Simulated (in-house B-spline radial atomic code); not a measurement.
# Db¹⁹⁺: binding energies from hole states, part 2 of 2

Wanted: ΔSCF binding energies of Db¹⁹⁺.

Calculated with an in-house B-spline radial atomic code; Dirac-Coulomb Hartree-Fock. Wanted: ΔSCF binding energies of Db¹⁹⁺.

## Step 8: The 3p3/2 hole

Input settings:

```ini
Z = 105
electrons = 85.0
configuration = 1s2 2s2 2p6 3s2 3p-2 3p+3 3d10 4s2 4p6 4d10 4f14 5s2 5p6 5d10 5f6 6s2
hamiltonian = dirac
method = hf
spin_polarised = False
nucleus = fermi
rms_radius = 5.959947587995139
mass_number = 268
atomic_mass = 268.125669
speed_of_light = 137.035999084
```

Main fields:

```text
{
  "status": "converged",
  "scf [iteration, energy, orbital gradient]": [
    [1, -39268.2240485, 3.31],
    [2, -39323.5244478, 0.93],
    [3, -39332.6553213, 0.283],
    [4, -39333.4033989, 0.0968],
    [5, -39333.4665278, 0.0319],
    [6, -39333.4778854, 0.00632],
    [7, -39333.4779679, 0.000155],
    [8, -39333.4779679, 8.48e-06],
    [9, -39333.4779679, 3.37e-07]
  ],
  "energy [hartree]": {"total": -39333.4779679, "kinetic": 52666.8117998, "nuclear": -104219.338686, "coulomb": 12783.1079591, "exact_exchange": -564.059040436},
  "breit [hartree]": {"gaunt": 68.00828, "retardation": -6.965441, "frequency_dependence": -1.810218},
  "qed [hartree]": {"self_energy": 62.01102, "uehling": -19.48787, "wichmann_kroll": 1.17976},
  "recoil [hartree]": 0.04229404,
  "total_with_corrections [hartree]": -39230.5001367,
  "orbitals [hartree, bohr; first row names the columns]": [
    ["name", "occ", "eps", "<r>"],
    ["1s1/2", 2.0, -5977.6408, 0.011059],
    ["2s1/2", 2.0, -1202.9854, 0.04544],
    ["2p1/2", 2.0, -1166.3583, 0.035961],
    ["2p3/2", 4.0, -887.32981, 0.048124],
    ["3s1/2", 2.0, -333.80043, 0.11914],
    ["3p1/2", 2.0, -317.23852, 0.11093],
    ["3p3/2", 3.0, -250.06951, 0.1328],
    ["3d3/2", 4.0, -224.1572, 0.11332],
    ["3d5/2", 6.0, -211.60461, 0.11934],
    ["4s1/2", 2.0, -106.33127, 0.25522],
    ["4p1/2", 2.0, -98.271458, 0.25142],
    ["4p3/2", 4.0, -79.10734, 0.28983],
    ["4d3/2", 4.0, -66.605724, 0.28191],
    ["4d5/2", 6.0, -63.267005, 0.29279],
    ["4f5/2", 6.0, -46.782849, 0.27221],
    ["4f7/2", 8.0, -45.786435, 0.27746],
    ["5s1/2", 2.0, -38.486799, 0.50811],
    ["5p1/2", 2.0, -34.868654, 0.51905],
    ["5p3/2", 4.0, -29.461561, 0.5897],
    ["5d3/2", 4.0, -23.987526, 0.61943],
    ["5d5/2", 6.0, -23.132208, 0.64079],
    ["5f5/2", 2.5714, -16.78172, 0.70684],
    ["5f7/2", 3.4286, -16.594238, 0.71757],
    ["6s1/2", 2.0, -17.300831, 0.94545]
  ],
  "sum_r [bohr^k]": {"-1": 993.0303, "1": 28.21951, "2": 15.84823},
  "energy_minus_base [hartree]": 244.602477,
  "energy_minus_base_with_corrections [hartree]": 243.897438
}
```

Wall time 1.3 s (1 thread, shared host).

Radial density 4πr²n(r) and radial functions P(r) = rR(r):

| r (bohr) | 4πr²n | 3p3/2 | 5f7/2 |
| --- | --- | --- | --- |
| 0.00124 | 61.70 | 0.0278 | 0.0000 |
| 0.00187 | 92.37 | 0.0573 | 0.0000 |
| 0.00284 | 129.5 | 0.1178 | 0.0000 |
| 0.00430 | 163.3 | 0.2342 | 0.0000 |
| 0.00651 | 178.6 | 0.4467 | 0.0001 |
| 0.00986 | 166.6 | 0.7992 | 0.0004 |
| 0.0149 | 150.8 | 1.2868 | 0.0016 |
| 0.0226 | 174.7 | 1.7498 | 0.0069 |
| 0.0343 | 207.4 | 1.7001 | 0.0267 |
| 0.0519 | 179.7 | 0.5092 | 0.0909 |
| 0.0787 | 191.7 | -1.6682 | 0.2575 |
| 0.119 | 183.4 | -2.9969 | 0.5518 |
| 0.181 | 139.6 | -2.0711 | 0.7770 |
| 0.274 | 146.7 | -0.5726 | 0.4222 |
| 0.415 | 63.66 | -0.0516 | -0.6195 |
| 0.628 | 52.35 | 0.0009 | -1.3397 |
| 0.952 | 15.45 | 0.0010 | -0.9374 |
| 1.44 | 1.006 | 0.0001 | -0.2383 |
| 2.18 | 0.004250 | 0.0000 | -0.0144 |
| 3.31 | 1.800e-07 | 0.0000 | -0.0001 |

On the record's full grid the radial density has clear maxima near r = 0.0065, 0.034, 0.097, 0.22 bohr.

## Step 9: The 3d3/2 hole

The settings differ from step 8 so:

```diff
@@ -2,3 +2,3 @@
 electrons = 85.0
-configuration = 1s2 2s2 2p6 3s2 3p-2 3p+3 3d10 4s2 4p6 4d10 4f14 5s2 5p6 5d10 5f6 6s2
+configuration = 1s2 2s2 2p6 3s2 3p6 3d-3 3d+6 4s2 4p6 4d10 4f14 5s2 5p6 5d10 5f6 6s2
 hamiltonian = dirac
```

Main fields:

```text
{
  "status": "converged",
  "scf [iteration, energy, orbital gradient]": [
    [1, -39294.3690413, 3.31],
    [2, -39349.7152325, 0.99],
    [3, -39359.0270292, 0.284],
    [4, -39359.7860385, 0.0969],
    [5, -39359.8492697, 0.0324],
    [6, -39359.8608691, 0.00513],
    [7, -39359.8609287, 0.000154],
    [8, -39359.8609288, 8.76e-06],
    [9, -39359.8609288, 3.4e-07]
  ],
  "energy [hartree]": {"total": -39359.8609288, "kinetic": 52698.3108847, "nuclear": -104261.093106, "coulomb": 12767.7299916, "exact_exchange": -564.808699128},
  "breit [hartree]": {"gaunt": 68.19125, "retardation": -7.027199, "frequency_dependence": -1.902768},
  "qed [hartree]": {"self_energy": 62.16655, "uehling": -19.4895, "wichmann_kroll": 1.180029},
  "recoil [hartree]": 0.04261383,
  "total_with_corrections [hartree]": -39256.6999401,
  "orbitals [hartree, bohr; first row names the columns]": [
    ["name", "occ", "eps", "<r>"],
    ["1s1/2", 2.0, -5977.5357, 0.01106],
    ["2s1/2", 2.0, -1203.7554, 0.045441],
    ["2p1/2", 2.0, -1166.7043, 0.03596],
    ["2p3/2", 4.0, -888.31571, 0.04809],
    ["3s1/2", 2.0, -334.61975, 0.11907],
    ["3p1/2", 2.0, -317.25766, 0.11088],
    ["3p3/2", 4.0, -250.38658, 0.13226],
    ["3d3/2", 3.0, -224.66753, 0.11376],
    ["3d5/2", 6.0, -212.39751, 0.11919],
    ["4s1/2", 2.0, -106.41605, 0.25505],
    ["4p1/2", 2.0, -98.299435, 0.25132],
    ["4p3/2", 4.0, -79.217208, 0.28992],
    ["4d3/2", 4.0, -66.59045, 0.28141],
    ["4d5/2", 6.0, -63.350406, 0.29246],
    ["4f5/2", 6.0, -46.704453, 0.27242],
    ["4f7/2", 8.0, -45.850707, 0.27699],
    ["5s1/2", 2.0, -38.503805, 0.50791],
    ["5p1/2", 2.0, -34.873138, 0.51894],
    ["5p3/2", 4.0, -29.48621, 0.58932],
    ["5d3/2", 4.0, -23.984093, 0.61938],
    ["5d5/2", 6.0, -23.150701, 0.64028],
    ["5f5/2", 2.5714, -16.767265, 0.70738],
    ["5f7/2", 3.4286, -16.605818, 0.71691],
    ["6s1/2", 2.0, -17.305736, 0.94519]
  ],
  "sum_r [bohr^k]": {"-1": 993.428, "1": 28.22337, "2": 15.83924},
  "energy_minus_base [hartree]": 218.219516,
  "energy_minus_base_with_corrections [hartree]": 217.697635
}
```

It took 1.3 s on 1 thread, shared host.

## Step 10: Results

What follows sums up all 2 parts.

| hole | ΔSCF (eV) | with Breit, QED, recoil (eV) | −ε of the parent (eV) | −ε less ΔSCF (eV) |
| --- | --- | --- | --- | --- |
| 1s | 162354.2 | 161168.3 | 162465.3 | 111.10 |
| 2s | 32507.5 | 32328.7 | 32570.3 | 62.76 |
| 2p1/2 | 31493.6 | 31309.7 | 31563.5 | 69.90 |
| 2p3/2 | 23925.8 | 23834.3 | 23986.1 | 60.31 |
| 3s | 8939.24 | 8899.91 | 8972.22 | 32.98 |
| 3p1/2 | 8470.60 | 8430.90 | 8505.63 | 35.03 |
| 3p3/2 | 6655.97 | 6636.79 | 6685.85 | 29.88 |
| 3d3/2 | 5938.06 | 5923.85 | 5972.15 | 34.10 |

Koopmans' values overshoot, as they freeze the orbitals; relaxation lowers the cost by 111.1 eV for 1s and 34.10 eV for 3d3/2. The difference of the 1s and 2p3/2 holes gives a Kα1 line at 137333.9 eV for this charge state (with Breit, QED and recoil). The spin-orbit splitting of the 2p hole is 7475.37 eV with those corrections. Values are for the free ion, measured from the vacuum level.
